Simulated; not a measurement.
# 8 CH4 in a periodic box: molecular dynamics

Aim: see how the packed molecules move, order and perhaps react. The start is relaxed first. Runs: 300 steps of 0.5 fs under a Langevin thermostat at 400 K; 400 steps of 0.5 fs at constant energy, with velocities drawn for 400 K. The molecules were packed at random to 0.47 g/cm³.

All numbers below are computed with an electronic-structure code (DFT PBE+D3(BJ), plane waves, PAW, scalar-relativistic, no spin polarisation).

### 1 The system as given

The cell holds 40 atoms (C8H32): a = 7.683 Å, b = 7.683 Å, c = 7.683 Å, α = 90.00°, β = 90.00°, γ = 90.00°.

Its coordinates follow in the input file.

### 2 Preparing the start

Input file input.yaml:

```yaml
crystal:
  lattice:
    - [7.683475, 0.0, 0.0]
    - [0.0, 7.683475, 0.0]
    - [0.0, 0.0, 7.683475]
  atoms:
    - { symbol: C, position: [0.7114165, 0.6131369, 0.9940758] }
    - { symbol: H, position: [0.7035462, 0.4723685, 1.0094064] }
    - { symbol: H, position: [0.5905343, 0.6723801, 1.0386898] }
    - { symbol: H, position: [0.7318961, 0.6447269, 0.8573449] }
    - { symbol: H, position: [0.8196896, 0.6630718, 1.0708621] }
    - { symbol: C, position: [0.040239, 0.4913175, 0.7980213] }
    - { symbol: H, position: [-0.0462999, 0.6024846, 0.8143179] }
    - { symbol: H, position: [0.0586182, 0.4269862, 0.9230668] }
    - { symbol: H, position: [0.1656076, 0.5358093, 0.7488698] }
    - { symbol: H, position: [-0.0169699, 0.3999898, 0.7058309] }
    - { symbol: C, position: [0.342864, 0.3226921, 0.1169066] }
    - { symbol: H, position: [0.4027609, 0.3884872, 0.2273424] }
    - { symbol: H, position: [0.2563753, 0.2206071, 0.1639283] }
    - { symbol: H, position: [0.4438965, 0.2653119, 0.0355885] }
    - { symbol: H, position: [0.2684233, 0.4163622, 0.0407673] }
    - { symbol: C, position: [0.4356083, 0.9311675, 0.2044489] }
    - { symbol: H, position: [0.3786208, 0.9780067, 0.3255736] }
    - { symbol: H, position: [0.5767882, 0.9429292, 0.210974] }
    - { symbol: H, position: [0.3866788, 1.0085619, 0.0961498] }
    - { symbol: H, position: [0.4003454, 0.795172, 0.1850982] }
    - { symbol: C, position: [0.5357814, 0.1374933, 0.6144133] }
    - { symbol: H, position: [0.6027739, 0.1131922, 0.4917995] }
    - { symbol: H, position: [0.4841072, 0.269563, 0.6146825] }
    - { symbol: H, position: [0.626969, 0.1221897, 0.7219461] }
    - { symbol: H, position: [0.4292754, 0.0450283, 0.6292251] }
    - { symbol: C, position: [0.8667046, 0.7953507, 0.5814648] }
    - { symbol: H, position: [0.9594392, 0.8662525, 0.6619999] }
    - { symbol: H, position: [0.7816657, 0.717845, 0.6643741] }
    - { symbol: H, position: [0.9368701, 0.7098806, 0.4926709] }
    - { symbol: H, position: [0.7888432, 0.8874245, 0.5068143] }
    - { symbol: C, position: [0.8991873, 0.0819763, 0.9722011] }
    - { symbol: H, position: [0.9215772, -0.0074193, 1.0799963] }
    - { symbol: H, position: [0.7930358, 0.0333314, 0.8917137] }
    - { symbol: H, position: [1.0170269, 0.0921263, 0.8939483] }
    - { symbol: H, position: [0.8651094, 0.2098669, 1.023146] }
    - { symbol: C, position: [0.1594424, 0.3104945, 0.454099] }
    - { symbol: H, position: [0.2070873, 0.423639, 0.5250988] }
    - { symbol: H, position: [0.0314149, 0.2743251, 0.5032258] }
    - { symbol: H, position: [0.2492581, 0.2022056, 0.4719694] }
    - { symbol: H, position: [0.1500091, 0.3418081, 0.3161021] }
basis:
  ecutwfc: 420.0
kpoints:
  mp_grid: { grid: [1, 1, 1] }
hamiltonian:
  xc: pbe
  dispersion: d3bj
scf:
  occupations: { method: fermi_dirac, width: 0.05 }
  lower_state_search: "off"
relax:
  f_tol: 0.3
  max_steps: 15
  adjacent_minimum: "off"
```

The run is started by

```sh
dft run input.yaml --threads 1 --pin off --max-ram 3072MiB --backend cpu --events-out ev --progress --plain --runs-dir out
```

The program printed, cut to the lines that bear on the results:

```text
Warning: RAYON_NUM_THREADS=1 ignored (pool sized by the plan → 1); use --threads N
[...]
Pseudopotentials: kind: paw
Pseudopotential: C, paw, valence charge 4, recommended cutoff 420 eV (normal), C.paw
Pseudopotential: H, paw, valence charge 1, recommended cutoff 420 eV (normal), H.paw
Functional definition: PBE
[...]
Crystal: 40 atoms, lattice volume = 453.600 Å³
Basis set: ecut = 420 eV, 8829 PW (Γ), exchange–correlation on 108×108×108 points (8 copies of the dense FFT grid, shifted against one another)
Bands: 72, of which v1, the nominal top of the filled ones, is band 32 counted from 1 (31 counted from 0)
Symmetry: 1 space group operations
Space group: P1 (ITA 1), of the structure as read, at distance tolerance 7.7e-5 Å
k-points: 1
[...]
relax step   1: F+E_penalty+E_count = -2525.37506250 eV  Δ(F+E_penalty+E_count) = +0.000e0 eV  max|allowed force component| = 4.597e-1 eV/Å  Δτ_max = 0.0000 Å  (6 SCF iters, dr2 threshold 1.00e-4 eV, accepted)
[...]
relax step   3: F+E_penalty+E_count = -2526.10225596 eV  Δ(F+E_penalty+E_count) = -2.669e-1 eV  max|allowed force component| = 3.788e-1 eV/Å  Δτ_max = 0.1950 Å  (7 SCF iters, accepted)
[...]
relax step   4: F+E_penalty+E_count = -2526.31871754 eV  Δ(F+E_penalty+E_count) = -2.165e-1 eV  max|allowed force component| = 2.600e-1 eV/Å  Δτ_max = 0.2000 Å  (7 SCF iters, accepted)
[...]
SCF iter   7: F=-2526.456457 eV  HF=-2526.456457 eV  |F-HF|=9.02e-9  |Δ(HF+E_count)|=   2.16e-7  Δρ=3.43e-6  dr2=4.23e-8  ethr=1.56e-10  ⟨swp⟩=4.0  Hψ=166  notcnv=0
[...]
```

### 3 More of the same log: start relaxed

The log, continued:

```text
relax step   5: F+E_penalty+E_count = -2526.45645688 eV  Δ(F+E_penalty+E_count) = -1.377e-1 eV  max|allowed force component| = 2.545e-1 eV/Å  Δτ_max = 0.1927 Å  (7 SCF iters, accepted)
iter 1 solved again at ethr=1.48e-3 eV; its pass at ethr=3.10e-3 eV (dr2=9.50e-1 eV) is discarded
SCF iter   1: F=—  HF=-2526.754103 eV  |F-HF|=—  |Δ(HF+E_count)|=         —  Δρ=2.14e-2  dr2=1.01e0  ethr=1.48e-3  ⟨swp⟩=1.0  Hψ=307  notcnv=0  defer=25
preconditioner: auto → Resta (q_TF=auto, 1.969 Å⁻¹)  ε∞=1.9  [insulator: Δε(μ)=7.077 eV  Ē_g=14.681 eV  σ=0.050 eV  W_gap=1.00  n_scr=56 (ndim 8)  ℏωp=13.9 eV  f_vac=0.237  D(μ)=0.00/eV (n_scr^D=0)  ε∞_Penn≈1.9]
SCF iter   2: F=—  HF=-2526.563022 eV  |F-HF|=—  |Δ(HF+E_count)|=   1.91e-1  Δρ=9.91e-3  dr2=1.82e-1  ethr=1.48e-3  ⟨swp⟩=3.0  Hψ=64  notcnv=0  defer=25
SCF iter   3: F=—  HF=-2526.545195 eV  |F-HF|=—  |Δ(HF+E_count)|=   1.78e-2  Δρ=1.00e-3  dr2=1.97e-3  ethr=2.85e-4  ⟨swp⟩=2.0  Hψ=64  notcnv=0  defer=36
SCF iter   4: F=—  HF=-2526.545808 eV  |F-HF|=—  |Δ(HF+E_count)|=   6.12e-4  Δρ=2.07e-4  dr2=2.05e-4  ethr=3.08e-6  ⟨swp⟩=2.0  Hψ=68  notcnv=0  defer=36
SCF iter   5: F=—  HF=-2526.545773 eV  |F-HF|=—  |Δ(HF+E_count)|=   3.43e-5  Δρ=6.02e-5  dr2=1.84e-5  ethr=3.21e-7  ⟨swp⟩=2.0  Hψ=68  notcnv=0  defer=36
SCF iter   6: F=—  HF=-2526.545795 eV  |F-HF|=—  |Δ(HF+E_count)|=   2.12e-5  Δρ=1.12e-5  dr2=9.64e-7  ethr=2.88e-8  ⟨swp⟩=2.0  Hψ=95  notcnv=0  defer=36
SCF iter   7: F=-2526.545795 eV  HF=-2526.545795 eV  |F-HF|=1.38e-8  |Δ(HF+E_count)|=   3.34e-7  Δρ=3.52e-6  dr2=4.70e-8  ethr=1.56e-10  ⟨swp⟩=5.0  Hψ=173  notcnv=0
SCF 6 converged in 7 iterations: F = -2526.545795 eV  dr2 = 4.70e-8
relax step   6: F+E_penalty+E_count = -2526.54579496 eV  Δ(F+E_penalty+E_count) = -8.934e-2 eV  max|allowed force component| = 4.330e-1 eV/Å  Δτ_max = 0.1936 Å  (7 SCF iters, accepted)
iter 1 solved again at ethr=1.73e-3 eV; its pass at ethr=3.10e-3 eV (dr2=1.11e0 eV) is discarded
SCF iter   1: F=—  HF=-2526.899772 eV  |F-HF|=—  |Δ(HF+E_count)|=         —  Δρ=2.27e-2  dr2=1.18e0  ethr=1.73e-3  ⟨swp⟩=1.0  Hψ=274  notcnv=0  defer=25
preconditioner: auto → Resta (q_TF=auto, 1.969 Å⁻¹)  ε∞=1.9  [insulator: Δε(μ)=7.182 eV  Ē_g=14.725 eV  σ=0.050 eV  W_gap=1.00  n_scr=56 (ndim 8)  ℏωp=13.9 eV  f_vac=0.230  D(μ)=0.00/eV (n_scr^D=0)  ε∞_Penn≈1.9]
SCF iter   2: F=—  HF=-2526.658683 eV  |F-HF|=—  |Δ(HF+E_count)|=   2.41e-1  Δρ=1.04e-2  dr2=2.07e-1  ethr=1.73e-3  ⟨swp⟩=3.0  Hψ=63  notcnv=0  defer=25
SCF iter   3: F=—  HF=-2526.635081 eV  |F-HF|=—  |Δ(HF+E_count)|=   2.36e-2  Δρ=1.16e-3  dr2=3.04e-3  ethr=3.23e-4  ⟨swp⟩=2.0  Hψ=64  notcnv=0  defer=36
SCF iter   4: F=—  HF=-2526.635594 eV  |F-HF|=—  |Δ(HF+E_count)|=   5.13e-4  Δρ=3.09e-4  dr2=3.98e-4  ethr=4.75e-6  ⟨swp⟩=2.0  Hψ=104  notcnv=0  defer=36
SCF iter   5: F=-2526.635543 eV  HF=-2526.635544 eV  |F-HF|=9.42e-7  |Δ(HF+E_count)|=   5.05e-5  Δρ=6.25e-5  dr2=1.88e-5  ethr=1.56e-7  ⟨swp⟩=3.0  Hψ=206  notcnv=0
SCF 7 converged in 5 iterations: F = -2526.635543 eV  dr2 = 1.88e-5
relax step   7: F+E_penalty+E_count = -2526.63554294 eV  Δ(F+E_penalty+E_count) = -8.975e-2 eV  max|allowed force component| = 4.726e-2 eV/Å  Δτ_max = 0.2000 Å  (5 SCF iters, dr2 threshold 1.00e-4 eV, accepted)
iter 1 solved again at ethr=2.95e-8 eV; its pass at ethr=3.10e-3 eV (dr2=1.89e-5 eV) is discarded
SCF iter   1: F=—  HF=-2526.635557 eV  |F-HF|=—  |Δ(HF+E_count)|=         —  Δρ=6.25e-5  dr2=1.89e-5  ethr=2.95e-8  ⟨swp⟩=1.0  Hψ=174  notcnv=0  defer=36
preconditioner: auto → Resta (q_TF=auto, 1.969 Å⁻¹)  ε∞=1.9  [insulator: Δε(μ)=7.200 eV  Ē_g=14.701 eV  σ=0.050 eV  W_gap=1.00  n_scr=56 (ndim 8)  ℏωp=13.9 eV  f_vac=0.233  D(μ)=0.00/eV (n_scr^D=0)  ε∞_Penn≈1.9]
SCF iter   2: F=—  HF=-2526.635544 eV  |F-HF|=—  |Δ(HF+E_count)|=   1.30e-5  Δρ=3.17e-5  dr2=6.17e-6  ethr=2.95e-8  ⟨swp⟩=2.0  Hψ=60  notcnv=0  defer=36
SCF iter   3: F=—  HF=-2526.635545 eV  |F-HF|=—  |Δ(HF+E_count)|=   9.84e-7  Δρ=1.03e-5  dr2=5.95e-7  ethr=9.63e-9  ⟨swp⟩=3.0  Hψ=76  notcnv=0  defer=36
SCF iter   4: F=-2526.635545 eV  HF=-2526.635545 eV  |F-HF|=1.79e-10  |Δ(HF+E_count)|=   9.34e-8  Δρ=2.44e-6  dr2=1.99e-8  ethr=1.56e-10  ⟨swp⟩=3.0  Hψ=206  notcnv=0
SCF 8 converged in 4 iterations: F = -2526.635545 eV  dr2 = 1.99e-8
relax step   8: F+E_penalty+E_count = -2526.63554526 eV  Δ(F+E_penalty+E_count) = -2.321e-6 eV  max|allowed force component| = 4.743e-2 eV/Å  Δτ_max = 0.0000 Å  (4 SCF iters, accepted)
SCF converged after 4 iterations
Free energy (F): -2526.635545 eV
Harris-Foulkes:  -2526.635545 eV  (|F-HF|=1.79e-10)
Internal energy: -2526.635545 eV  (E = F + TS)
E sigma→0 (E₀):  -2526.635545 eV
Fermi energy:    -2.274880 eV
--- Per-component energies (eV) ---
  E_band       = -543.282488
  E_kinetic    = 1174.690745
  E_local      = -3026.518119  (includes V_loc(G=0)·N_el)
  E_nonlocal   = 272.247602
  E_hartree    = 982.001966
  E_xc         = -674.387336
  E_vxc        = -848.777358  (∫ρ·V_xc dr)
  E_paw        = -814.476164  (= ΣΔE_a)
  E_vpaw       = -78.884308  (= ΣTr[D̂ρ^β])
  E_aug_tail   = -0.044539  (compensation charges beyond the density's cutoff)
  E_ewald      = -438.978186
  E_disp       = -1.171514  (pairwise vdW)
  E_smearing   = -0.000000  (= −TS)
  E_closure    = 0.000000  (closes the sum)
  Σ components = -2526.635545   (vs F -2526.635545, Δ=0.00e0)
--- Forces (eV/Å), atoms counted from 1 ---
  atom   1  C     -0.00944569    -0.00449269     0.02754441
  atom   2  H      0.00143729     0.01787774    -0.00715877
  atom   3  H      0.00562666     0.00109262    -0.01406715
  atom   4  H     -0.00811706     0.00874503     0.00494740
  atom   5  H      0.00006564    -0.01175659    -0.00939928
  atom   6  C      0.00880055     0.03456964    -0.01181075
  atom   7  H      0.04485383    -0.03746824    -0.00578859
  atom   8  H     -0.00583942     0.01409485    -0.00497543
  atom   9  H     -0.00751125     0.01238671    -0.00568849
  atom  10  H      0.03479870     0.04082950     0.03077938
  atom  11  C     -0.02492208    -0.02133003    -0.02911543
  atom  12  H     -0.00159964    -0.00288270     0.03169192
  atom  13  H      0.04231399     0.01933314    -0.01041403
  atom  14  H     -0.01011966    -0.01556397     0.00061957
  atom  15  H      0.01599568    -0.02965904     0.01578986
  atom  16  C     -0.02393565    -0.04743369    -0.00777316
  atom  17  H     -0.02159604    -0.00761241     0.00969997
  atom  18  H     -0.01577953    -0.00573357     0.00095575
  atom  19  H      0.00125178    -0.03275884     0.03698147
  atom  20  H      0.00144768     0.02642530     0.01444809
  atom  21  C      0.00543202    -0.00208750     0.00080149
  atom  22  H     -0.00204829     0.00316747     0.00697270
  atom  23  H      0.00105044     0.00055772     0.00614491
  atom  24  H     -0.00244394     0.00985489    -0.00859870
  atom  25  H      0.01957023     0.01345964     0.00040803
  atom  26  C      0.00731192     0.01549465    -0.02345654
  atom  27  H      0.00265223     0.00503135     0.00074080
  atom  28  H     -0.01583575    -0.00130518    -0.02290225
  atom  29  H      0.01096372    -0.01177383    -0.00974212
  atom  30  H     -0.00279483     0.00995684    -0.01364311
  atom  31  C      0.00814929    -0.02176464    -0.00334436
  atom  32  H      0.00384378     0.01502072    -0.01462435
  atom  33  H      0.02100959    -0.00132047     0.00825144
  atom  34  H     -0.01026363     0.00004061     0.00211463
  atom  35  H     -0.00252195     0.00344599     0.00699734
  atom  36  C     -0.04360365     0.04156040     0.00518215
  atom  37  H     -0.01339008    -0.02892222    -0.02095964
  atom  38  H     -0.01073804     0.01220005    -0.00698859
  atom  39  H      0.01159551    -0.01980635    -0.00106252
  atom  40  H     -0.01566159    -0.00147420     0.02044543
  max |Σ_I F_I| component: 3.46e-6 eV/Å
--- Relaxed structure (8 steps of the walk, 8 accepted, 0 SCFs on fresh bases) ---
  F+E_penalty+E_count = -2526.63554526 eV   max|allowed force component| = 4.743e-2 eV/Å
  atoms:
    - { symbol: C, position: [0.7003239858516347, 0.6190219451716845, 1.002397666026557] }
    - { symbol: H, position: [0.7213884899399565, 0.47857186790324313, 0.993298504730045] }
    - { symbol: H, position: [0.5722387327432825, 0.6440503317873301, 1.0585188022436363] }
    - { symbol: H, position: [0.7079770681424964, 0.6761954343099824, 0.872161979544452] }
    - { symbol: H, position: [0.8002643169811167, 0.6772860910832205, 1.0855612104821954] }
    - { symbol: C, position: [0.08122141827276412, 0.5424957932053972, 0.8210541357215608] }
    - { symbol: H, position: [0.05560732033225977, 0.6780289050007388, 0.8571136852998194] }
    - { symbol: H, position: [0.07689492280467938, 0.46066870333847726, 0.9374151344103874] }
    - { symbol: H, position: [0.20995694546823138, 0.5318547368069968, 0.7607506363988531] }
    - { symbol: H, position: [-0.018235995893034138, 0.4987875518820423, 0.7289657501004967] }
    - { symbol: C, position: [0.39332169455253746, 0.30747649136968447, 0.09204112746460817] }
    - { symbol: H, position: [0.44774177851252883, 0.32756807471399507, 0.2220962311356479] }
    - { symbol: H, position: [0.27753215047444846, 0.2251321803717585, 0.10123817876147456] }
    - { symbol: H, position: [0.49042530920624156, 0.24446969238027466, 0.009040761332203353] }
    - { symbol: H, position: [0.35809795598858696, 0.4330654175735962, 0.035370805918227353] }
    - { symbol: C, position: [0.4004811582218127, 0.8784551045046801, 0.24794862773778553] }
    - { symbol: H, position: [0.3343442486191996, 0.9629392652747794, 0.34139596249093335] }
    - { symbol: H, position: [0.5403844696296373, 0.9049628391550802, 0.25137388555092033] }
    - { symbol: H, position: [0.35083301661437655, 0.9049110263914909, 0.11682546378724724] }
    - { symbol: H, position: [0.37713119426272346, 0.7419117371045277, 0.281775850454843] }
    - { symbol: C, position: [0.546603297888149, 0.16927896807594572, 0.6313187806212515] }
    - { symbol: H, position: [0.5940894301194025, 0.15803856511337855, 0.49748947595638654] }
    - { symbol: H, position: [0.4788669690974132, 0.29357952057048053, 0.6482084702688864] }
    - { symbol: H, position: [0.6567936302678797, 0.16233748742205595, 0.7213578044284228] }
    - { symbol: H, position: [0.4563221865219331, 0.062231540591808035, 0.6585699372249733] }
    - { symbol: C, position: [0.8702215483804743, 0.8153507340012016, 0.5124814114915156] }
    - { symbol: H, position: [0.9461927065055736, 0.8848578147797084, 0.6108576841087555] }
    - { symbol: H, position: [0.7643781450528904, 0.7443848570855347, 0.5762865677101973] }
    - { symbol: H, position: [0.9544127615766841, 0.7231300606595632, 0.44388833872808997] }
    - { symbol: H, position: [0.8156716267016645, 0.9087616856503478, 0.41991318062604305] }
    - { symbol: C, position: [0.9159888202147695, 0.06704140193054846, 1.0009036417199773] }
    - { symbol: H, position: [0.9684588065451449, -0.01421177748575644, 1.105670288157912] }
    - { symbol: H, position: [0.8076775579771783, -0.000897118454009468, 0.9380817497562103] }
    - { symbol: H, position: [1.018175607284368, 0.09336827297254104, 0.9049240612041293] }
    - { symbol: H, position: [0.8696933813367442, 0.19020503235609168, 1.0553925137073752] }
    - { symbol: C, position: [0.08277922926263602, 0.2846704934122151, 0.4273038233594294] }
    - { symbol: H, position: [0.1534978568689926, 0.40139769410872284, 0.4682256248458089] }
    - { symbol: H, position: [-0.025206443165661684, 0.260249032682208, 0.5170718073801915] }
    - { symbol: H, position: [0.1712517541499512, 0.17331587442928914, 0.42843323313404874] }
    - { symbol: H, position: [0.03241824668833499, 0.3031997707691465, 0.2954315059785052] }
```

Run time: 20 s. Hardware: 1 thread of Arm Neoverse V1, shared host; peak memory 0.41 GiB.

The steps of the relaxation:

```csv
step,energy from step 1 (eV/cell),largest force component (eV/Å)
1,0.0000,0.4597
2,-0.4603,0.1858
3,-0.7272,0.3788
4,-0.9437,0.2600
5,-1.0814,0.2545
6,-1.1707,0.4330
7,-1.2605,0.0473
8,-1.2605,0.0474
```

Step 1 is the start. Step 8 solves the same geometry again.

Largest move: H7, 1.03 Å.

(Continued in part 2 of 3.)
